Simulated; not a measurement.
# SrHgIr3: a trial structure relaxed

Where does SrHgIr3 go from the start given, BaTiO3 type (P4/mmm, No. 123)?

Computed with an electronic-structure code (DFT PBE, scalar-relativistic, plane waves, PAW, unless a step's input says otherwise).

### Step 1. The system as given

Symmetry: P4/mmm, No. 123, tetragonal system. Conventional cell: a = 4.378 Å, b = 4.378 Å, c = 4.398 Å, α = 90.00°, β = 90.00°, γ = 90.00°. Sr (site symmetry 4/mmm) has 6 Ir at 2.19 to 2.20 Å in its first shell of neighbours. Hg (site symmetry 4/mmm) is surrounded by 12 Ir at 3.10 Å. Ir (site symmetry 4/mmm) has 2 Sr at 2.20 Å in its first shell of neighbours. Around Ir (site symmetry mmm) lie 2 Sr at 2.19 Å.

Coordinates:

```
Sr Hg Ir
1.0
     4.37778    0.00000    0.00000
     0.00000    4.37778    0.00000
     0.00000    0.00000    4.39770
Sr Hg Ir
1 1 3
Direct
  0.50000 0.50000 0.50000
  0.00000 0.00000 0.00000
  0.50000 0.50000 0.00000
  0.50000 0.00000 0.50000
  0.00000 0.50000 0.50000
```

### Step 2. Quick check of gap, pressure and forces

input.yaml

```yaml
crystal:
  lattice:
    - [4.377777226, 0.0, 0.0]
    - [0.0, 4.377777226, 0.0]
    - [0.0, 0.0, 4.3976971084]
  atoms:
    - { symbol: Sr, position: [0.5, 0.5, 0.5] }
    - { symbol: Hg, position: [0.0, 0.0, 0.0] }
    - { symbol: Ir, position: [0.5, 0.5, 0.0] }
    - { symbol: Ir, position: [0.5, 0.0, 0.5] }
    - { symbol: Ir, position: [0.0, 0.5, 0.5] }
basis:
  ecutwfc: 420
kpoints:
  mp_grid: { grid: [4, 4, 4] }
hamiltonian:
  xc: pbe
scf:
  occupations: { method: gaussian, width: 0.1 }
  lower_state_search: "off"
output:
  forces: true
  stress: true
  eigenvalues: true
```

Command:

```
$ dft run input.yaml --threads 1 --pin off --max-ram 2560MiB --backend cpu --events-out ev --progress --plain --runs-dir out
```

Output, shortened:

```text
[...]
SCF converged after 7 iterations
Free energy (F): -53146.283711 eV
[...]
E sigma→0 (E₀):  -53146.274731 eV
Entropy (-TS):   -0.017959 eV (-3.592 meV/atom)
Fermi energy:    20.088732 eV
[...]
--- Forces (eV/Å), atoms counted from 1 ---
  atom   1  Sr    -0.00000000     0.00000000     0.00000000
  atom   2  Hg    -0.00000000    -0.00000000     0.00000000
  atom   3  Ir     0.00000000     0.00000000     0.00000000
  atom   4  Ir     0.00000000     0.00000000     0.00000000
  atom   5  Ir     0.00000000     0.00000000     0.00000000
[...]
--- Stress (GPa, compression-positive) ---
       56.172276       0.000000       0.000000
        0.000000      56.172276       0.000000
        0.000000       0.000000      54.141149
  P = ⅓ Tr σ = 55.4952 GPa (554.952 kbar)
--- Band table (eV; the first three rows and the last of 18) ---
[...]
```

It took 1.9 s on 1 thread of Intel Xeon 6975P-C (Granite Rapids), shared host; peak memory 0.44 GiB.

Read-out: pressure 55.5 GPa, largest force 0.00 eV/Å, gap on this mesh none (metal). Stress or forces are large, so a loose relaxation on a coarse mesh comes first.

### Step 3. A loose first relaxation

input.yaml, as its differences from that of step 2:

```diff
@@ -24 +24,6 @@
   eigenvalues: true
+relax:
+  adjacent_minimum: "off"
+  f_tol: 0.04
+  max_steps: 70
+  cell: { stress_tol: 0.4 }
```

Command:

```
$ dft run input.yaml --threads 1 --pin off --max-ram 2560MiB --backend cpu --events-out ev --progress --plain --runs-dir out
```

Output:

```text
Warning: RAYON_NUM_THREADS=1 ignored (pool sized by the plan → 1); use --threads N
Engine: dft, x86_64-unknown-linux-gnu
Pseudopotentials: kind: paw
Pseudopotential: Sr, paw, valence charge 10, recommended cutoff 420 eV (normal), Sr.paw
Pseudopotential: Hg, paw, valence charge 20, recommended cutoff 420 eV (normal), Hg.paw
Pseudopotential: Ir, paw, valence charge 17, recommended cutoff 420 eV (normal), Ir.paw
Functional definition: PBE
  parameter kappa = 0.804
  parameter beta = 0.06672455060314922
  exchange = pbe_x(kappa = kappa, mu = beta*pi^2/3)
  correlation = pbe_c(beta = beta)
Crystal: 5 atoms, lattice volume = 84.282 Å³
Basis set: ecut = 420 eV, 1647 PW (Γ), exchange–correlation on 60×60×60 points (8 copies of the dense FFT grid, shifted against one another)
Bands: 49, of which v1, the nominal top of the filled ones, is band 41 counted from 1 (40 counted from 0)
Symmetry: 16 space group operations
Space group: P4/mmm (ITA 123), of the structure as read, at distance tolerance 4.4e-5 Å
k-points: 18 of 64
Non-local potential: Sr, projectors of the file, l = 0: 3, l = 1: 2, l = 2: 2
Non-local potential: Hg, projectors of the file, l = 0: 3, l = 1: 2, l = 2: 2, l = 3: 1
Non-local potential: Ir, projectors of the file, l = 0: 3, l = 1: 2, l = 2: 2, l = 3: 1
PAW form: soft (Blöchl's): semilocal exchange-correlation on the pseudo side does not see the compensation charge
PAW one-centre angular grid: Sr, 110 points (default); XC on 64 Gauss nodes
PAW one-centre angular grid: Hg, 590 points (default); XC on 64 Gauss nodes
PAW one-centre angular grid: Ir, 590 points (default); XC on 64 Gauss nodes
Initial density: superposition of atomic densities (neutral atoms: chi_scale 0, normalization atom), corrected by the library's trained network
Initial wavefunctions: pseudopotential atomic-orbital guess
Functional: x = pbe(κ = 0.804, μ = 0.2195149727645171), c = pbe(β = 0.06672455060314922)
SCF iter   1: F=—  HF=-53146.337077 eV  |F-HF|=—  |Δ(HF+E_count)|=         —  Δρ=2.23e-2  dr2=1.62e-1  ethr=1.77e-3  ⟨swp⟩=7.1  Hψ=3832  notcnv=0  defer=5
preconditioner: auto → Resta (q_TF=auto, 2.710 Å⁻¹)  ε∞=9.4  [insulator: Δε(μ)=0.115 eV  Ē_g=9.579 eV  σ=0.100 eV  W_gap=0.55  n_scr=26 (ndim 8)  ℏωp=27.7 eV  f_vac=0.000  D(μ)=3.62/eV (n_scr^D=26)  ε∞_Penn≈9.4]
SCF iter   2: F=—  HF=-53146.297114 eV  |F-HF|=—  |Δ(HF+E_count)|=   4.00e-2  Δρ=1.09e-2  dr2=4.59e-2  ethr=1.99e-4  ⟨swp⟩=1.7  Hψ=1051  notcnv=0  defer=8
SCF iter   3: F=—  HF=-53146.283446 eV  |F-HF|=—  |Δ(HF+E_count)|=   1.37e-2  Δρ=1.08e-3  dr2=8.13e-4  ethr=5.66e-5  ⟨swp⟩=2.1  Hψ=1106  notcnv=0  defer=8
SCF iter   4: F=—  HF=-53146.283596 eV  |F-HF|=—  |Δ(HF+E_count)|=   1.49e-4  Δρ=3.74e-4  dr2=1.32e-4  ethr=1.00e-6  ⟨swp⟩=2.1  Hψ=1210  notcnv=0  defer=8
SCF iter   5: F=—  HF=-53146.283621 eV  |F-HF|=—  |Δ(HF+E_count)|=   2.56e-5  Δρ=1.05e-4  dr2=1.10e-5  ethr=1.63e-7  ⟨swp⟩=2.0  Hψ=1158  notcnv=0  defer=8
SCF iter   6: F=—  HF=-53146.283711 eV  |F-HF|=—  |Δ(HF+E_count)|=   8.95e-5  Δρ=2.65e-5  dr2=6.31e-7  ethr=1.36e-8  ⟨swp⟩=2.0  Hψ=1200  notcnv=0  defer=8
SCF iter   7: F=-53146.283711 eV  HF=-53146.283711 eV  |F-HF|=1.40e-8  |Δ(HF+E_count)|=   9.10e-8  Δρ=5.08e-6  dr2=2.25e-8  ethr=1.23e-10  ⟨swp⟩=11.2  Hψ=4228  notcnv=0
SCF 1 converged in 7 iterations: F = -53146.283711 eV  dr2 = 2.25e-8
relax step   1: F+E_penalty+E_count = -53146.28371077 eV  Δ(F+E_penalty+E_count) = +0.000e0 eV  max|allowed force component| = 2.856e-29 eV/Å  Δτ_max = 0.0000 Å  P = +55.495 GPa  Ω = 84.282 Å³  (7 SCF iters, dr2 threshold 1.00e-7 eV, accepted)
Crystal: 5 atoms, lattice volume = 97.064 Å³
Basis set: ecut = 420 eV, 1895 PW (Γ), exchange–correlation on 60×60×60 points (8 copies of the dense FFT grid, shifted against one another)
Initial density: handed on by an earlier stage of this run
Initial wavefunctions: those handed on with the density
iter 1 solved again at ethr=1.08e-3 eV; its pass at ethr=3.10e-3 eV (dr2=8.74e-1 eV) is discarded
SCF iter   1: F=—  HF=-53149.545126 eV  |F-HF|=—  |Δ(HF+E_count)|=         —  Δρ=1.98e-2  dr2=8.76e-1  ethr=1.08e-3  ⟨swp⟩=1.1  Hψ=3896  notcnv=0
preconditioner: auto → Kerker (q_TF=auto, 2.647 Å⁻¹)  [metal: Δε(μ)=0.054 eV  Ē_g=8.706 eV  σ=0.100 eV  W_gap=0.30  n_scr=26 (ndim 8)  ℏωp=25.8 eV  f_vac=0.000  D(μ)=5.20/eV (n_scr^D=56)]
SCF iter   2: F=—  HF=-53149.424032 eV  |F-HF|=—  |Δ(HF+E_count)|=   1.21e-1  Δρ=1.17e-2  dr2=3.94e-1  ethr=1.08e-3  ⟨swp⟩=1.6  Hψ=904  notcnv=0
SCF iter   3: F=—  HF=-53149.323371 eV  |F-HF|=—  |Δ(HF+E_count)|=   1.01e-1  Δρ=3.08e-3  dr2=1.93e-2  ethr=4.86e-4  ⟨swp⟩=2.0  Hψ=1138  notcnv=0  defer=29
SCF iter   4: F=—  HF=-53149.318611 eV  |F-HF|=—  |Δ(HF+E_count)|=   4.76e-3  Δρ=6.52e-4  dr2=7.09e-4  ethr=2.38e-5  ⟨swp⟩=2.0  Hψ=1056  notcnv=0  defer=29
SCF iter   5: F=—  HF=-53149.318576 eV  |F-HF|=—  |Δ(HF+E_count)|=   3.47e-5  Δρ=1.92e-4  dr2=2.66e-5  ethr=8.75e-7  ⟨swp⟩=2.0  Hψ=1227  notcnv=0  defer=29
SCF iter   6: F=—  HF=-53149.318809 eV  |F-HF|=—  |Δ(HF+E_count)|=   2.33e-4  Δρ=5.36e-5  dr2=3.43e-6  ethr=3.29e-8  ⟨swp⟩=2.1  Hψ=1415  notcnv=0  defer=32
SCF iter   7: F=-53149.318810 eV  HF=-53149.318810 eV  |F-HF|=6.16e-8  |Δ(HF+E_count)|=   8.96e-7  Δρ=1.73e-5  dr2=3.31e-7  ethr=6.17e-10  ⟨swp⟩=10.7  Hψ=3771  notcnv=0
SCF 2 converged in 7 iterations: F = -53149.318810 eV  dr2 = 3.31e-7
relax step   2: F+E_penalty+E_count = -53149.31880973 eV  Δ(F+E_penalty+E_count) = -3.035e0 eV  max|allowed force component| = 1.231e-28 eV/Å  Δτ_max = 0.0000 Å  P = +23.705 GPa  Ω = 97.064 Å³  energy of the carried Pulay correction = -5.551e-3 eV  (7 SCF iters, dr2 threshold 5.00e-7 eV, accepted)
Crystal: 5 atoms, lattice volume = 109.391 Å³
Basis set: ecut = 420 eV, 2105 PW (Γ), exchange–correlation on 60×60×60 points (8 copies of the dense FFT grid, shifted against one another)
iter 1 solved again at ethr=7.79e-4 eV; its pass at ethr=3.10e-3 eV (dr2=6.31e-1 eV) is discarded
SCF iter   1: F=—  HF=-53150.588780 eV  |F-HF|=—  |Δ(HF+E_count)|=         —  Δρ=1.34e-2  dr2=6.34e-1  ethr=7.79e-4  ⟨swp⟩=1.1  Hψ=3772  notcnv=0
preconditioner: auto → Kerker (q_TF=auto, 2.595 Å⁻¹)  [metal: Δε(μ)=0.065 eV  Ē_g=7.976 eV  σ=0.100 eV  W_gap=0.35  n_scr=26 (ndim 8)  ℏωp=24.3 eV  f_vac=0.000  D(μ)=7.67/eV (n_scr^D=80)]
SCF iter   2: F=—  HF=-53150.501947 eV  |F-HF|=—  |Δ(HF+E_count)|=   8.68e-2  Δρ=8.29e-3  dr2=3.07e-1  ethr=7.79e-4  ⟨swp⟩=1.0  Hψ=882  notcnv=0
SCF iter   3: F=—  HF=-53150.423239 eV  |F-HF|=—  |Δ(HF+E_count)|=   7.87e-2  Δρ=2.36e-3  dr2=1.87e-2  ethr=3.78e-4  ⟨swp⟩=2.0  Hψ=1100  notcnv=0  defer=26
SCF iter   4: F=—  HF=-53150.418788 eV  |F-HF|=—  |Δ(HF+E_count)|=   4.45e-3  Δρ=6.13e-4  dr2=4.97e-4  ethr=2.31e-5  ⟨swp⟩=2.0  Hψ=1052  notcnv=0  defer=26
SCF iter   5: F=—  HF=-53150.419386 eV  |F-HF|=—  |Δ(HF+E_count)|=   5.98e-4  Δρ=1.73e-4  dr2=3.05e-5  ethr=6.13e-7  ⟨swp⟩=2.1  Hψ=1234  notcnv=0  defer=26
SCF iter   6: F=—  HF=-53150.419399 eV  |F-HF|=—  |Δ(HF+E_count)|=   1.26e-5  Δρ=5.37e-5  dr2=3.17e-6  ethr=3.77e-8  ⟨swp⟩=2.1  Hψ=1171  notcnv=0  defer=26
SCF iter   7: F=-53150.419400 eV  HF=-53150.419400 eV  |F-HF|=3.65e-8  |Δ(HF+E_count)|=   1.18e-6  Δρ=1.98e-5  dr2=4.82e-7  ethr=6.17e-10  ⟨swp⟩=10.0  Hψ=3540  notcnv=0
SCF 3 converged in 7 iterations: F = -53150.419400 eV  dr2 = 4.82e-7
relax step   3: F+E_penalty+E_count = -53150.41939978 eV  Δ(F+E_penalty+E_count) = -1.101e0 eV  max|allowed force component| = 2.296e-29 eV/Å  Δτ_max = 0.0000 Å  P = +6.813 GPa  Ω = 109.391 Å³  energy of the carried Pulay correction = -1.022e-2 eV  (7 SCF iters, dr2 threshold 5.00e-7 eV, accepted)
[... 12 lines left out ...]
relax step   4: F+E_penalty+E_count = -53150.57051979 eV  Δ(F+E_penalty+E_count) = -1.511e-1 eV  max|allowed force component| = 3.266e-29 eV/Å  Δτ_max = 0.0000 Å  P = +1.730 GPa  Ω = 115.289 Å³  energy of the carried Pulay correction = -1.225e-2 eV  (7 SCF iters, dr2 threshold 5.00e-7 eV, accepted)
[... 11 lines left out ...]
relax step   5: F+E_penalty+E_count = -53150.58243794 eV  Δ(F+E_penalty+E_count) = -1.192e-2 eV  max|allowed force component| = 5.743e-29 eV/Å  Δτ_max = 0.0000 Å  P = -0.057 GPa  Ω = 117.769 Å³  energy of the carried Pulay correction = -1.307e-2 eV  (6 SCF iters, dr2 threshold 5.00e-7 eV, accepted)
[... 12 lines left out ...]
relax step   6: F+E_penalty+E_count = -53150.65915573 eV  Δ(F+E_penalty+E_count) = -7.672e-2 eV  max|allowed force component| = 7.273e-29 eV/Å  Δτ_max = 0.0000 Å  P = +1.421 GPa  Ω = 117.769 Å³  stress off target by 1.45e0 GPa  SCF on the basis re-selected at this cell (its energy is not comparable with the rows above)  (7 SCF iters)
[... 11 lines left out ...]
relax step   7: F+E_penalty+E_count = -53150.67023152 eV  Δ(F+E_penalty+E_count) = -1.108e-2 eV  max|allowed force component| = 4.039e-29 eV/Å  Δτ_max = 0.0000 Å  P = +0.374 GPa  Ω = 119.880 Å³  energy of the carried Pulay correction = -5.980e-4 eV  (6 SCF iters, dr2 threshold 5.00e-7 eV, accepted)
iter 1 solved again at ethr=3.97e-7 eV; its pass at ethr=3.10e-3 eV (dr2=3.22e-4 eV) is discarded
SCF iter   1: F=—  HF=-53150.670290 eV  |F-HF|=—  |Δ(HF+E_count)|=         —  Δρ=2.35e-4  dr2=1.77e-6  ethr=3.97e-7  ⟨swp⟩=3.5  Hψ=5883  notcnv=0
preconditioner: auto → Kerker (q_TF=auto, 2.556 Å⁻¹)  [metal: Δε(μ)=0.024 eV  Ē_g=7.429 eV  σ=0.100 eV  W_gap=0.13  n_scr=32 (ndim 8)  ℏωp=23.3 eV  f_vac=0.000  D(μ)=11.41/eV (n_scr^D=146)]
SCF iter   2: F=—  HF=-53150.670651 eV  |F-HF|=—  |Δ(HF+E_count)|=   3.61e-4  Δρ=1.19e-4  dr2=4.79e-7  ethr=2.19e-9  ⟨swp⟩=2.0  Hψ=1463  notcnv=0
SCF iter   3: F=—  HF=-53150.670782 eV  |F-HF|=—  |Δ(HF+E_count)|=   1.31e-4  Δρ=3.81e-6  dr2=1.59e-8  ethr=5.91e-10  ⟨swp⟩=2.0  Hψ=1163  notcnv=0
SCF iter   4: F=—  HF=-53150.670782 eV  |F-HF|=—  |Δ(HF+E_count)|=   2.10e-8  Δρ=1.82e-6  dr2=5.13e-9  ethr=1.96e-11  ⟨swp⟩=1.9  Hψ=1023  notcnv=0
iter 5 did not close the SCF: its close was put off for the readings that it lacked (scf_convergence_deferred on its scf_iter line)
SCF iter   5: F=-53150.670782 eV  HF=-53150.670782 eV  |F-HF|=1.02e-10  |Δ(HF+E_count)|=   5.05e-9  Δρ=8.59e-7  dr2=1.16e-9  ethr=6.34e-12  ⟨swp⟩=2.0  Hψ=1050  notcnv=0
SCF iter   6: F=-53150.670782 eV  HF=-53150.670782 eV  |F-HF|=3.64e-11  |Δ(HF+E_count)|=  4.07e-10  Δρ=3.52e-7  dr2=1.40e-10  ethr=1.43e-12  ⟨swp⟩=3.1  Hψ=3004  notcnv=0
SCF 8 converged in 6 iterations: F = -53150.670782 eV  dr2 = 1.40e-10
relax step   8: F+E_penalty+E_count = -53150.67078204 eV  Δ(F+E_penalty+E_count) = -5.505e-4 eV  max|allowed force component| = 5.112e-29 eV/Å  Δτ_max = 0.0000 Å  P = +0.360 GPa  Ω = 119.880 Å³  stress off target by 3.73e-1 GPa  SCF on the basis re-selected at this cell (its energy is not comparable with the rows above)  (6 SCF iters)
basis re-selected at this cell: Δ(F+E_penalty+E_count) = -5.505e-4 eV, ΔP = -0.014 GPa vs the last step (what re-selecting the basis moved, of the pressure what is left beyond the Pulay correction that the steps carried, after the strain that the cell walked since its last selection, with what the two solves' SCF thresholds leave and, on support functions, any second-order correction that the steps lacked; it is no measure of the basis error at this ecutwfc). This SCF's stress stands 3.73e-1 GPa from its target on what of the cell is left free (relax.cell.stress_tol is 4.00e-1 GPa) and its largest allowed force component is 5.11e-29 eV/Å (relax.f_tol is 4.00e-2 eV/Å): within both
SCF converged after 6 iterations
Free energy (F): -53150.670782 eV
Harris-Foulkes:  -53150.670782 eV  (|F-HF|=3.64e-11)
Internal energy: -53150.613710 eV  (E = F + TS)
E sigma→0 (E₀):  -53150.642246 eV
Entropy (-TS):   -0.057072 eV (-11.414 meV/atom)
Fermi energy:    12.383305 eV
--- Per-component energies (eV) ---
  E_band       = -1278.829285
  E_kinetic    = 2731.890647
  E_local      = -8776.745214  (includes V_loc(G=0)·N_el)
  E_nonlocal   = 503.030033
  E_hartree    = 3380.040334
  E_xc         = -1190.644458
  E_vxc        = -1314.944707  (∫ρ·V_xc dr)
  E_paw        = -40313.380727  (= ΣΔE_a)
  E_vpaw       = -1182.142250  (= ΣTr[D̂ρ^β])
  E_aug_tail   = 0.001141  (compensation charges beyond the density's cutoff)
  E_ewald      = -9484.805466
  E_smearing   = -0.057072  (= −TS)
  E_closure    = 0.000000  (closes the sum)
  Σ components = -53150.670782   (vs F -53150.670782, Δ=0.00e0)
--- Forces (eV/Å), atoms counted from 1 ---
  atom   1  Sr     0.00000000     0.00000000     0.00000000
  atom   2  Hg     0.00000000     0.00000000     0.00000000
  atom   3  Ir    -0.00000000    -0.00000000     0.00000000
  atom   4  Ir     0.00000000     0.00000000     0.00000000
  atom   5  Ir     0.00000000    -0.00000000     0.00000000
  max |Σ_I F_I| component: 9.78e-29 eV/Å
--- Stress (GPa, compression-positive) ---
        0.373253       0.000000       0.000000
        0.000000       0.373253       0.000000
        0.000000       0.000000       0.333389
  P = ⅓ Tr σ = 0.3600 GPa (3.600 kbar)
--- Band table (eV; the first three rows and the last of 18) ---
  k-point 0: bands = ["-101.7206", "-78.3917", "-78.3903", "-78.3897", "-50.1706", "-50.1706", "-50.1706", "-35.6480", "-35.6480", "-35.6461", "-35.2342", "-35.2340", "-35.2340", "-35.2310", "-35.2308", "-35.2308", "-21.1209", "-3.4247", "-3.4247", "-3.4238", "6.3508", "6.3508", "6.3964", "6.3966", "6.3966", "6.5812", "9.1064", "9.1087", "9.1087", "9.4567", "9.4582", "10.5265", "10.6842", "10.6848", "11.8861", "11.8861", "11.8865", "12.3692", "12.3692", "12.3694", "12.6818", "14.1099", "14.4084", "14.4101", "14.4696", "14.4732", "14.4732", "19.9459", "19.9476"]
  k-point 1: bands = ["-101.7206", "-78.3915", "-78.3903", "-78.3898", "-50.1706", "-50.1706", "-50.1706", "-35.6484", "-35.6478", "-35.6478", "-35.2346", "-35.2337", "-35.2337", "-35.2313", "-35.2313", "-35.2310", "-21.0895", "-3.7273", "-3.4395", "-3.4395", "6.3807", "6.4002", "6.4109", "6.4233", "6.4233", "7.0562", "9.1129", "9.4107", "9.4107", "9.5084", "9.8193", "10.4454", "10.8936", "10.9547", "11.5822", "11.5822", "11.8226", "11.9369", "11.9369", "12.2161", "12.3699", "12.4164", "14.2082", "14.2115", "15.4167", "15.4167", "17.5061", "19.0905", "19.0905"]
  k-point 2: bands = ["-101.7206", "-78.3914", "-78.3903", "-78.3900", "-50.1706", "-50.1706", "-50.1706", "-35.6507", "-35.6476", "-35.6476", "-35.2351", "-35.2328", "-35.2328", "-35.2324", "-35.2324", "-35.2311", "-21.0579", "-4.0090", "-3.4542", "-3.4542", "6.4105", "6.4256", "6.4453", "6.4495", "6.4495", "8.0887", "8.6897", "9.1197", "9.5559", "9.8450", "9.8450", "10.4114", "11.1666", "11.1666", "11.2863", "11.3398", "11.6153", "11.6153", "11.7590", "11.8838", "12.3703", "12.5949", "14.0404", "14.7109", "16.8437", "16.8437", "17.7268", "17.7268", "17.7574"]
  k-point 17: bands = ["-101.7206", "-78.3908", "-78.3908", "-78.3900", "-50.1706", "-50.1706", "-50.1706", "-35.7029", "-35.6268", "-35.6256", "-35.2459", "-35.2454", "-35.2454", "-35.2204", "-35.2200", "-35.2200", "-20.9311", "-4.0652", "-4.0652", "-4.0622", "6.3360", "6.3362", "6.3362", "6.5195", "6.5197", "8.4782", "10.3661", "10.3661", "10.3678", "10.7972", "10.7972", "10.7983", "12.0914", "12.0918", "12.0918", "12.1293", "12.1296", "12.4270", "12.4289", "12.4289", "12.4319", "12.4327", "12.4327", "13.3418", "14.4973", "14.5024", "14.5024", "15.1219", "17.4348"]
--- Relaxed structure (6 steps of the walk, 6 accepted, 2 SCFs on fresh bases) ---
  F+E_penalty+E_count = -53150.67078204 eV   max|allowed force component| = 5.112e-29 eV/Å   (the final SCF, on the basis selected at the relaxed cell)
  cell:  # Å, volume = 119.8802 Å³
    - [4.930178150070496, -1.730715871112102e-33, 0.0]
    - [-1.730715871112102e-33, 4.930178150070495, 0.0]
    - [0.0, 0.0, 4.931989918172521]
  atoms:
    - { symbol: Sr, position: [0.49999999999999994, 0.49999999999999994, 0.4999999999999999] }
    - { symbol: Hg, position: [-1.0164596404334644e-36, 2.067221940770607e-36, 0.0] }
    - { symbol: Ir, position: [0.49999999999999994, 0.49999999999999994, 0.0] }
    - { symbol: Ir, position: [0.49999999999999994, -6.823611309606797e-37, 0.4999999999999999] }
    - { symbol: Ir, position: [3.4086506156340086e-36, 0.49999999999999994, 0.4999999999999999] }
```

Wall time 21 s (1 thread of Intel Xeon 6975P-C (Granite Rapids), shared host); peak memory 0.5 GiB.

Relaxation path:

| step | E - E(step 1) (eV/cell) | largest force component (eV/Å) | pressure (GPa) | volume (Å³) |
| --- | --- | --- | --- | --- |
| 1 | 0.0000 | 0.0000 | 55.50 | 84.28 |
| 2 | -3.0351 | 0.0000 | 23.70 | 97.06 |
| 3 | -4.1357 | 0.0000 | 6.81 | 109.39 |
| 4 | -4.2868 | 0.0000 | 1.73 | 115.29 |
| 5 | -4.2987 | 0.0000 | -0.06 | 117.77 |
| 6 | -4.3754 | 0.0000 | 1.42 | 117.77 |
| 7 | -4.3865 | 0.0000 | 0.37 | 119.88 |
| 8 | -4.3871 | 0.0000 | 0.36 | 119.88 |

Step 1 is the start. Steps 6, 8 each repeat the geometry before them on a plane-wave basis chosen anew, so the energy can jump there without any move.

|  | before | after | change |
| --- | --- | --- | --- |
| a (Å) | 4.378 | 4.930 | +12.6 % |
| b (Å) | 4.378 | 4.930 | +12.6 % |
| c (Å) | 4.398 | 4.932 | +12.1 % |
| volume (Å³/atom) | 16.86 | 23.98 | +42.2 % |
| shortest distance (Å) | 2.189 | 2.465 | +12.6 % |
| space group (0.01 Å) | P4/mmm | Pm-3m | changed |

Forces and stress were held to the start's 16 operations: a distortion of lower symmetry was not tested.

(Part 1 of 2 ends here.)
